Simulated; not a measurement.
# A Si vacancy in alpha-quartz SiO2, 71 atoms, charge −4, part 2 of 3

unnamed code, PAW. The steps go on from the part before.

### 3 Single point with HSE06

in.yaml

```yaml
crystal:
  lattice:
    - [9.901639, 0.000000, 0.000000]
    - [-4.950819, 8.575071, 0.000000]
    - [0.000000, 0.000000, 10.885880]
  atoms:
    - { symbol: Si, position: [0.248462, 0.017133, 0.185133] }
    - { symbol: Si, position: [0.213919, 0.024280, 0.675311] }
    - { symbol: Si, position: [0.223833, 0.492379, 0.169299] }
    - { symbol: Si, position: [0.243579, 0.530955, 0.648161] }
    - { symbol: Si, position: [0.726789, 0.989290, 0.174159] }
    - { symbol: Si, position: [0.739828, 0.997383, 0.667748] }
    - { symbol: Si, position: [0.739820, 0.489551, 0.162512] }
    - { symbol: Si, position: [0.737876, 0.473286, 0.649130] }
    - { symbol: Si, position: [0.024505, 0.213799, 0.323966] }
    - { symbol: Si, position: [0.017179, 0.248495, 0.814152] }
    - { symbol: Si, position: [0.997652, 0.739785, 0.331582] }
    - { symbol: Si, position: [0.989293, 0.726508, 0.825077] }
    - { symbol: Si, position: [0.531119, 0.243521, 0.351119] }
    - { symbol: Si, position: [0.492466, 0.223570, 0.830054] }
    - { symbol: Si, position: [0.473675, 0.737908, 0.350085] }
    - { symbol: Si, position: [0.489514, 0.739688, 0.836819] }
    - { symbol: Si, position: [0.277119, 0.276999, 0.999590] }
    - { symbol: Si, position: [0.255573, 0.765611, 0.007384] }
    - { symbol: Si, position: [0.254841, 0.792459, 0.514785] }
    - { symbol: Si, position: [0.765797, 0.255595, 0.991939] }
    - { symbol: Si, position: [0.792546, 0.254516, 0.484436] }
    - { symbol: Si, position: [0.748931, 0.748861, 0.999612] }
    - { symbol: Si, position: [0.742705, 0.742473, 0.499692] }
    - { symbol: O, position: [0.228103, 0.134610, 0.093542] }
    - { symbol: O, position: [0.178066, 0.159165, 0.665393] }
    - { symbol: O, position: [0.187553, 0.614244, 0.096294] }
    - { symbol: O, position: [0.203774, 0.677547, 0.633559] }
    - { symbol: O, position: [0.717037, 0.125717, 0.098911] }
    - { symbol: O, position: [0.712509, 0.121772, 0.592724] }
    - { symbol: O, position: [0.697413, 0.613413, 0.101630] }
    - { symbol: O, position: [0.704032, 0.606749, 0.597660] }
    - { symbol: O, position: [0.384716, 0.084232, 0.286695] }
    - { symbol: O, position: [0.352152, 0.059361, 0.782056] }
    - { symbol: O, position: [0.342218, 0.587231, 0.278681] }
    - { symbol: O, position: [0.358313, 0.584665, 0.772939] }
    - { symbol: O, position: [0.859925, 0.058783, 0.275943] }
    - { symbol: O, position: [0.878690, 0.079584, 0.766723] }
    - { symbol: O, position: [0.882846, 0.579380, 0.258839] }
    - { symbol: O, position: [0.865764, 0.561413, 0.762716] }
    - { symbol: O, position: [0.521469, 0.317844, 0.473355] }
    - { symbol: O, position: [0.434052, 0.311578, 0.925995] }
    - { symbol: O, position: [0.416672, 0.825944, 0.445847] }
    - { symbol: O, position: [0.418931, 0.798493, 0.945649] }
    - { symbol: O, position: [0.956600, 0.270358, 0.442225] }
    - { symbol: O, position: [0.919922, 0.295327, 0.914978] }
    - { symbol: O, position: [0.898352, 0.780831, 0.425438] }
    - { symbol: O, position: [0.904449, 0.776532, 0.930865] }
    - { symbol: O, position: [0.159459, 0.178015, 0.333813] }
    - { symbol: O, position: [0.134831, 0.228177, 0.905571] }
    - { symbol: O, position: [0.122236, 0.712544, 0.406381] }
    - { symbol: O, position: [0.125679, 0.716701, 0.900399] }
    - { symbol: O, position: [0.677727, 0.203663, 0.365604] }
    - { symbol: O, position: [0.614387, 0.187351, 0.903051] }
    - { symbol: O, position: [0.607189, 0.704139, 0.401580] }
    - { symbol: O, position: [0.613415, 0.697307, 0.897666] }
    - { symbol: O, position: [0.059590, 0.352131, 0.217341] }
    - { symbol: O, position: [0.084224, 0.384573, 0.712480] }
    - { symbol: O, position: [0.079533, 0.878695, 0.232601] }
    - { symbol: O, position: [0.058921, 0.859635, 0.723292] }
    - { symbol: O, position: [0.584792, 0.358401, 0.226413] }
    - { symbol: O, position: [0.587290, 0.341831, 0.720614] }
    - { symbol: O, position: [0.561668, 0.865782, 0.236506] }
    - { symbol: O, position: [0.579367, 0.882690, 0.740468] }
    - { symbol: O, position: [0.311661, 0.433834, 0.073371] }
    - { symbol: O, position: [0.318027, 0.521230, 0.526022] }
    - { symbol: O, position: [0.295170, 0.919683, 0.084361] }
    - { symbol: O, position: [0.270658, 0.956455, 0.557099] }
    - { symbol: O, position: [0.798555, 0.418892, 0.053692] }
    - { symbol: O, position: [0.826058, 0.416324, 0.553463] }
    - { symbol: O, position: [0.776763, 0.904461, 0.068327] }
    - { symbol: O, position: [0.781082, 0.898018, 0.574127] }
  symmetry: { detect: false }
kpoints:
  mp_grid: { grid: [1, 1, 1], shift: [0.25, 0.25, 0.25] }
hamiltonian:
  xc: hse06
total_charge: -4
scf:
  occupations: { method: fermi_dirac, width: 0.01 }
output:
  forces: true
  eigenvalues: true
  populations: true
  charged_corrections: { epsilon: 4.5 }
  eigenstates: { kpoints: [[0.25, 0.25, 0.25]], e_range: [-6.0, 6.0], localisation: true }
```

On the command line:

```bash
$ dft run in.yaml --threads 4 --pin off --max-ram 61750MiB --runs-dir r --events-out ev --progress --plain --backend cuda --devices 0, --max-vram 37GiB
```

The program printed:

```text
Pseudopotentials: kind: paw
Functional definition: HSE06
  parameter a = 0.25
  parameter omega = 0.11/bohr
  exchange = pbe_x - a*pbe_x_sr(omega) + a*exact_x_sr(omega)
  correlation = pbe_c
Crystal: 71 atoms, lattice volume = 924.290 Å³
Basis set: ecut = 420 eV, 18049 PW (Γ), exchange–correlation on 144×144×150 points (8 copies of the dense FFT grid, shifted against one another)
Bands: 263, of which v1, the nominal top of the filled ones, is band 192 counted from 1 (191 counted from 0)
Symmetry: 1 space group operations
k-points: 1
Non-local potential: Si, projectors of the file, l = 0: 2, l = 1: 2, l = 2: 2
Non-local potential: O, projectors of the file, l = 0: 2, l = 1: 2, l = 2: 1
PAW form: soft (Blöchl's): semilocal exchange-correlation on the pseudo side does not see the compensation charge
PAW frozen core: Si, regenerated for the run's functional, and the local potential with it (the file was generated under x = pbe(κ = 0.804, μ = 0.2195149727645171), c = pbe(β = 0.06672455060314922))
PAW frozen core: O, regenerated for the run's functional, and the local potential with it (the file was generated under x = pbe(κ = 0.804, μ = 0.2195149727645171), c = pbe(β = 0.06672455060314922))
PAW one-centre angular grid: Si, 110 points (default); XC on 64 Gauss nodes
PAW one-centre angular grid: O, 110 points (default); XC on 96 Gauss nodes
Initial density: superposition of atomic densities (neutral atoms scaled as one to the charged cell's electrons: chi_scale 0, normalization atom), corrected by the library's trained network
Initial wavefunctions: pseudopotential atomic-orbital guess
Functional: x = pbe(κ = 0.804, μ = 0.2195149727645171), c = pbe(β = 0.06672455060314922), warm-up for x = pbe(κ = 0.804, μ = 0.2195149727645171) + 0.25 (exact − pbe) at short range (hse, ω = 0.20786987370883472 Å⁻¹), c = pbe(β = 0.06672455060314922); HSE06 as pw.x's `hse` composes it (authors' and Libxc's form: `xc: wpbeh`)
SCF iter   1: F=—  HF=-41912.197101 eV  |F-HF|=—  |Δ(HF+E_count)|=         —  Δρ=2.30e-2  dr2=5.58e0  ethr=1.77e-3  ⟨swp⟩=14.0  Hψ=1566  notcnv=0
preconditioner: auto → none  [insulator: Δε(μ)=5.618 eV  Ē_g=16.370 eV  σ=0.010 eV  W_gap=1.00  n_scr=212 (ndim 8)  ℏωp=23.9 eV  f_vac=0.133  D(μ)=0.00/eV (n_scr^D=0)]
SCF iter   2: F=—  HF=-41910.830047 eV  |F-HF|=—  |Δ(HF+E_count)|=    1.37e0  Δρ=1.66e-2  dr2=1.98e0  ethr=1.45e-3  ⟨swp⟩=7.0  Hψ=855  notcnv=0
iter 3 solved again at ethr=3.18e-5 eV; its pass at ethr=5.17e-4 eV (dr2=1.22e-1 eV) is discarded
SCF iter   3: F=—  HF=-41910.380715 eV  |F-HF|=—  |Δ(HF+E_count)|=   4.49e-1  Δρ=3.41e-3  dr2=1.23e-1  ethr=3.18e-5  ⟨swp⟩=7.0  Hψ=1249  notcnv=0  defer=6
SCF iter   4: F=—  HF=-41910.350506 eV  |F-HF|=—  |Δ(HF+E_count)|=   3.02e-2  Δρ=1.96e-3  dr2=2.05e-2  ethr=3.18e-5  ⟨swp⟩=8.0  Hψ=678  notcnv=0  defer=4
SCF iter   5: F=-41910.347947 eV  HF=-41910.348042 eV  |F-HF|=9.56e-5  |Δ(HF+E_count)|=   2.46e-3  Δρ=5.02e-4  dr2=1.14e-3  ethr=5.34e-6  ⟨swp⟩=10.0  Hψ=680  notcnv=0  defer=9
SCF 1 stopped early in 5 iterations: F = -41910.347947 eV  dr2 = 1.14e-3
Initial density: handed on by an earlier stage of this run
Initial wavefunctions: those handed on with the density
Functional: x = pbe(κ = 0.804, μ = 0.2195149727645171) + 0.25 (exact − pbe) at short range (hse, ω = 0.20786987370883472 Å⁻¹), c = pbe(β = 0.06672455060314922); HSE06 as pw.x's `hse` composes it (authors' and Libxc's form: `xc: wpbeh`)
Exchange kernel: α = 0.2500, screened, ω = 0.2079 Å⁻¹, Wigner–Seitz truncation, v(0) = 895.0449 eV·Å³, q-mesh 1×1×1, nearest image of the exchange supercell L = 9.90 Å, pair-density grid 45×45×54, without the augmentation charges, whose exchange is taken in its separable form (sized by the pseudopotential files, 60×60×75 at the most)
Frozen-core exchange: fock
SCF iter   1: F=—  HF=-41917.468907 eV  |F-HF|=—  |Δ(HF+E_count)|=         —  Δρ=6.95e-3  dr2=3.65e-1  ethr=2.98e-6  ⟨swp⟩=12.0  Hψ=1389  notcnv=0
preconditioner: auto → none  [insulator: Δε(μ)=6.119 eV  Ē_g=19.005 eV  σ=0.010 eV  W_gap=1.00  n_scr=212 (ndim 8)  ℏωp=23.9 eV  f_vac=0.115  D(μ)=0.00/eV (n_scr^D=0)]
SCF iter   2: F=—  HF=-41917.354843 eV  |F-HF|=—  |Δ(HF+E_count)|=   1.14e-1  Δρ=4.03e-3  dr2=6.73e-2  ethr=2.98e-6  ⟨swp⟩=6.0  Hψ=1080  notcnv=0
SCF iter   3: F=—  HF=-41917.472985 eV  |F-HF|=—  |Δ(HF+E_count)|=   1.18e-1  Δρ=1.86e-3  dr2=3.04e-2  ethr=2.98e-6  ⟨swp⟩=6.0  Hψ=919  notcnv=0
SCF iter   4: F=—  HF=-41917.464363 eV  |F-HF|=—  |Δ(HF+E_count)|=   8.62e-3  Δρ=7.10e-4  dr2=5.50e-3  ethr=2.98e-6  ⟨swp⟩=4.0  Hψ=640  notcnv=0
SCF iter   5: F=—  HF=-41917.462900 eV  |F-HF|=—  |Δ(HF+E_count)|=   1.46e-3  Δρ=1.49e-4  dr2=5.01e-4  ethr=1.26e-6  ⟨swp⟩=4.0  Hψ=508  notcnv=0
SCF iter   6: F=—  HF=-41917.465170 eV  |F-HF|=—  |Δ(HF+E_count)|=   2.27e-3  Δρ=2.88e-4  dr2=7.05e-4  ethr=4.55e-8  ⟨swp⟩=6.0  Hψ=940  notcnv=0
SCF iter   7: F=-41917.464965 eV  HF=-41917.464971 eV  |F-HF|=5.40e-6  |Δ(HF+E_count)|=   1.99e-4  Δρ=5.06e-5  dr2=2.36e-5  ethr=4.55e-8  ⟨swp⟩=4.0  Hψ=611  notcnv=0
SCF 2 stopped early in 7 iterations: F = -41917.464965 eV  dr2 = 2.36e-5
  Residual-converged pass: ⟨swp⟩=4.0  Hψ=778  notcnv=0  max |occ|·‖R‖ = 5.9e-6 eV (tolerance 6.7e-6 eV)  dr2=2.38e-5  dr2_onsite=3.14e-6  max |Δocc| = 0.0e0
hybrid outer 1: dexx = +1.401e-1 eV, tail = 1.47e-4 eV
SCF iter   1: F=—  HF=-41917.463544 eV  |F-HF|=—  |Δ(HF+E_count)|=         —  Δρ=3.39e-5  dr2=6.26e-6  ethr=1.92e-7  ⟨swp⟩=13.0  Hψ=790  notcnv=0
preconditioner: auto → none  [insulator: Δε(μ)=5.974 eV  Ē_g=18.980 eV  σ=0.010 eV  W_gap=1.00  n_scr=212 (ndim 8)  ℏωp=23.9 eV  f_vac=0.126  D(μ)=0.00/eV (n_scr^D=0)]
SCF iter   2: F=—  HF=-41917.463543 eV  |F-HF|=—  |Δ(HF+E_count)|=   1.24e-7  Δρ=1.27e-5  dr2=4.91e-7  ethr=1.38e-9  ⟨swp⟩=4.0  Hψ=661  notcnv=0
SCF iter   3: F=—  HF=-41917.463544 eV  |F-HF|=—  |Δ(HF+E_count)|=   1.02e-6  Δρ=5.28e-6  dr2=1.39e-7  ethr=1.03e-10  ⟨swp⟩=7.0  Hψ=876  notcnv=0  defer=14
SCF iter   4: F=—  HF=-41917.463544 eV  |F-HF|=—  |Δ(HF+E_count)|=  8.88e-10  Δρ=2.32e-6  dr2=3.78e-8  ethr=3.43e-11  ⟨swp⟩=7.0  Hψ=660  notcnv=0  defer=7
SCF iter   5: F=-41917.463544 eV  HF=-41917.463544 eV  |F-HF|=1.21e-9  |Δ(HF+E_count)|=   9.92e-9  Δρ=6.47e-7  dr2=3.45e-9  ethr=8.06e-12  ⟨swp⟩=7.0  Hψ=515  notcnv=0  defer=3
SCF 3 converged in 5 iterations: F = -41917.463544 eV  dr2 = 3.45e-9
  Residual-converged pass: ⟨swp⟩=3.0  Hψ=499  notcnv=0  max |occ|·‖R‖ = 2.5e-6 eV (tolerance 2.6e-6 eV)  dr2=3.19e-9  dr2_onsite=1.92e-10  max |Δocc| = 0.0e0
[... from here the SCF cycle lines were not kept, up to the last twenty ...]
hybrid outer 2: dexx = +1.122e-6 eV, tail = 2.56e-8 eV, Δε = 1.65e-3 eV (about 2.45e-5 eV left of the loop's levels), ΔF = 3.91e-3 eV/Å (tail 2.81e-4)
NSCF: frozen V_eff on 1 k-points
hybrid SCF converged: 2 outer / 12 inner (+5 warm-up), last move |dexx| = 1.12e-6 eV, tail = 2.56e-8 eV
Stability not checked: this state was not tested for a lower state beside it, because the functional holds exact exchange (a hybrid, or Hartree-Fock), whose exchange loop this test does not read (fock_operator; see scf.lower_state_search)
Free energy (F): -41917.463545 eV
Harris-Foulkes:  -41917.463545 eV  (|F-HF|=1.21e-9)
Internal energy: -41917.463545 eV  (E = F + TS)
E sigma→0 (E₀):  -41917.463545 eV
Fermi energy:    6.098427 eV
--- Per-component energies (eV) ---
  E_band       = -2403.920227
  E_kinetic    = 9689.691038
  E_local      = -24044.967386  (includes V_loc(G=0)·N_el)
  E_nonlocal   = 2798.539435
  E_hartree    = 8700.088032
  E_xc         = -3923.176823
  E_vxc        = -4535.451458  (∫ρ·V_xc dr)
  E_exx        = -1102.526087  (= α·E_x^exact, valence–valence)
  E_paw        = -19297.372692  (= ΣΔE_a)
  E_vpaw       = -1506.980903  (= ΣTr[D̂ρ^β])
  E_aug_tail   = 0.122809  (compensation charges beyond the density's cutoff)
  E_ewald      = -14735.222561
  E_core_change = -2.639350  (= ΣΔE_core)
  E_smearing   = -0.000000  (= −TS)
  E_closure    = 0.000040  (closes the sum)
  E_deformation_potential = -45.622843  (in the stress; not in F)
  Σ components = -41917.463545   (vs F -41917.463545, Δ=0.00e0)
--- Forces (eV/Å), atoms counted from 1 ---
  atom   1  Si     0.04612391    -0.05982655    -0.07031326
  atom   2  Si    -0.15366689     0.11209388    -0.03321875
  atom   3  Si    -0.01492650     0.05820649     0.02950645
  atom   4  Si     0.10147564    -0.03925438    -0.12468026
  atom   5  Si     0.03775856     0.02183148     0.00562638
  atom   6  Si     0.03263345    -0.00642702    -0.01490501
  atom   7  Si    -0.03941829    -0.00713313    -0.00076552
  atom   8  Si    -0.04202508     0.05229784     0.10593606
  atom   9  Si     0.18159746    -0.07513252     0.03503177
  atom  10  Si    -0.07223656     0.00594792     0.07223218
  atom  11  Si    -0.02792338     0.02513358     0.01000150
  atom  12  Si     0.00464975     0.04343297    -0.00397819
  atom  13  Si    -0.08188047     0.06425773     0.11750715
  atom  14  Si     0.05504985     0.02430035    -0.02421474
  atom  15  Si     0.06885140    -0.01435382    -0.10571477
  atom  16  Si     0.01228887    -0.03582631    -0.00054574
  atom  17  Si    -0.01308718    -0.00960878     0.00766818
  atom  18  Si     0.01458431    -0.00408365    -0.00161857
  atom  19  Si    -0.03968435     0.06570872    -0.01063858
  atom  20  Si    -0.01171497     0.00772731     0.00360147
  atom  21  Si     0.07799784     0.00269598     0.01409363
  atom  22  Si     0.00264219    -0.00185153     0.00377768
  atom  23  Si     0.00709562     0.02134444     0.00031705
  atom  24  O      0.14305512     0.06666092    -0.01243267
  atom  25  O      0.45058056    -0.49034319     0.05349778
  atom  26  O      0.20413580     0.08110519    -0.04473192
  atom  27  O      0.26240615    -0.00849223    -0.33694366
  atom  28  O      0.14887753     0.00189202    -0.08714821
  atom  29  O      0.25324358    -0.00461144    -0.06604846
  atom  30  O      0.21156183     0.06155582    -0.11514674
  atom  31  O      0.18244091     0.02780976    -0.13070656
  atom  32  O     -0.14083861     0.13381035    -0.13140864
  atom  33  O     -0.13180465     0.32649004    -0.09345362
  atom  34  O     -0.06104959     0.12960054    -0.11180267
  atom  35  O     -0.02856146     0.28458347    -0.09598224
  atom  36  O     -0.08865238     0.09434131    -0.19983769
  atom  37  O     -0.13653903     0.15841202    -0.14208570
  atom  38  O     -0.16621771     0.12385786    -0.06252692
  atom  39  O     -0.06318981     0.20185057    -0.05955952
  atom  40  O      0.23554480    -0.28453479    -0.60343639
  atom  41  O     -0.07886810    -0.27887882    -0.05630518
  atom  42  O     -0.07712514    -0.27743253    -0.05133127
  atom  43  O     -0.08869761    -0.20796835    -0.12605545
  atom  44  O     -0.19487711    -0.14216175    -0.14656216
  atom  45  O     -0.11109557    -0.17152819     0.00795397
  atom  46  O     -0.00583619    -0.18908023    -0.06363694
  atom  47  O     -0.10698872    -0.15347016    -0.06237865
  atom  48  O     -0.65081025     0.14406065    -0.05452480
  atom  49  O     -0.01395349     0.15799296     0.01349514
  atom  50  O     -0.13321756     0.21587181     0.06340672
  atom  51  O     -0.07840266     0.13048351     0.08626033
  atom  52  O     -0.14234457     0.22372185     0.33759705
  atom  53  O     -0.03410516     0.21949693     0.04575159
  atom  54  O     -0.06775484     0.17101246     0.13070653
  atom  55  O     -0.05478119     0.21187987     0.11416101
  atom  56  O      0.34886547     0.05018857     0.09374988
  atom  57  O      0.18518310    -0.05452053     0.13232188
  atom  58  O      0.20958761    -0.04006878     0.14741140
  atom  59  O      0.12521192    -0.02706846     0.19897727
  atom  60  O      0.26099770     0.11180453     0.10319710
  atom  61  O      0.14061343     0.01209170     0.11070735
  atom  62  O      0.20784772     0.04635032     0.05916771
  atom  63  O      0.19268525    -0.08307486     0.06259116
  atom  64  O     -0.19069934    -0.21297395     0.04193797
  atom  65  O     -0.36325425     0.06235427     0.60218224
  atom  66  O     -0.09137892    -0.18073249    -0.00837886
  atom  67  O     -0.02807112    -0.23408760     0.14560334
  atom  68  O     -0.13408663    -0.18109992     0.12297284
  atom  69  O     -0.20327743    -0.20600918     0.05102923
  atom  70  O     -0.07970504    -0.17155221     0.05956506
  atom  71  O     -0.16277179    -0.10101224     0.06347007
  max |Σ_I F_I| component: 6.78e-5 eV/Å
--- Charged-cell corrections in eV (Makov–Payne, q = -4.000 e, ε = 4.500) ---
  F (periodic)     = -41917.463545  (uncorrected; the corrections below are reported, never added to it)
  E_corr1          = +7.445587  (monopole, q²α_M/2εL)
  F Makov-Payne    = -41910.017958  (F + E_corr1; no measured alignment; for a localised charge, not one spread in a band: unchecked)
--- Band table (eV) ---
  k-point 0: bands = [... 180 lower levels ..., "1.2044", "1.2207", "1.3331", "1.3812", "2.5869", "2.7758", "2.7900", "2.8443", "2.9184", "3.0080", "3.0910", "3.1111", "9.0845", "9.7913", "9.8394", "10.0430", "10.5008", "10.7844", "10.9964", "11.1918", "11.2647", "11.3508", "11.4838", "11.5316", ... 59 higher levels ...]
--- Löwdin populations: 71 sites ---
  site symbol       q [e]
     0     Si      2.1753
     1     Si      2.2698
     2     Si      2.1732
     3     Si      2.2753
     4     Si      2.1795
     5     Si      2.1669
     6     Si      2.1770
     7     Si      2.1687
     8     Si      2.2697
     9     Si      2.1751
    10     Si      2.1669
    11     Si      2.1796
    12     Si      2.2752
    13     Si      2.1733
    14     Si      2.1685
    15     Si      2.1770
    16     Si      2.1676
    17     Si      2.1782
    18     Si      2.1920
    19     Si      2.1780
    20     Si      2.1921
    21     Si      2.1699
    22     Si      2.1478
    23      O      6.8248
    24      O      6.9105
    25      O      6.8386
    26      O      6.8412
    27      O      6.8331
    28      O      6.8346
    29      O      6.8363
    30      O      6.8181
    31      O      6.8222
    32      O      6.8446
    33      O      6.8158
    34      O      6.8421
    35      O      6.8482
    36      O      6.8260
    37      O      6.8338
    38      O      6.8389
    39      O      6.9056
    40      O      6.8317
    41      O      6.8184
    42      O      6.8353
    43      O      6.8243
    44      O      6.8402
    45      O      6.8323
    46      O      6.8413
    47      O      6.9105
    48      O      6.8247
    49      O      6.8346
    50      O      6.8331
    51      O      6.8411
    52      O      6.8385
    53      O      6.8182
    54      O      6.8364
    55      O      6.8447
    56      O      6.8221
    57      O      6.8259
    58      O      6.8481
    59      O      6.8420
    60      O      6.8159
    61      O      6.8388
    62      O      6.8337
    63      O      6.8318
    64      O      6.9058
    65      O      6.8402
    66      O      6.8244
    67      O      6.8354
    68      O      6.8184
    69      O      6.8413
    70      O      6.8323
  spilling = 0.013874 (of n_electrons = 384.000000)
```

Wall time 28 s (1 × NVIDIA H100 80GB HBM3 with 4 threads of AMD EPYC 7R13, shared host); peak host memory 2.5 GiB.

Spacing of the frontier levels at the single k point (¼, ¼, ¼): 5.97 eV (3.111 to 9.085 eV).

Frontier states and how far they spread:

```csv
level (eV),spin,filling,atoms sharing it,main element,its share,largest atom
-0.34,both,2.00,3.5,O,0.94,O48 (0.38)
-0.32,both,2.00,5.0,O,0.93,O40 (0.31)
-0.27,both,2.00,3.4,O,0.94,O65 (0.39)
-0.19,both,2.00,5.1,O,0.93,O25 (0.28)
-0.10,both,2.00,3.3,O,0.93,O25 (0.39)
-0.02,both,2.00,5.6,O,0.94,O40 (0.26)
0.00,both,2.00,3.8,O,0.94,O65 (0.39)
5.97,both,0.00,59.7,O,0.78,–
```

On these atoms HSE06 leaves forces up to 0.71 eV/Å (on O40), as they were relaxed at another level of theory (and may have been on other k points).

(Continued in part 3 of 3.)
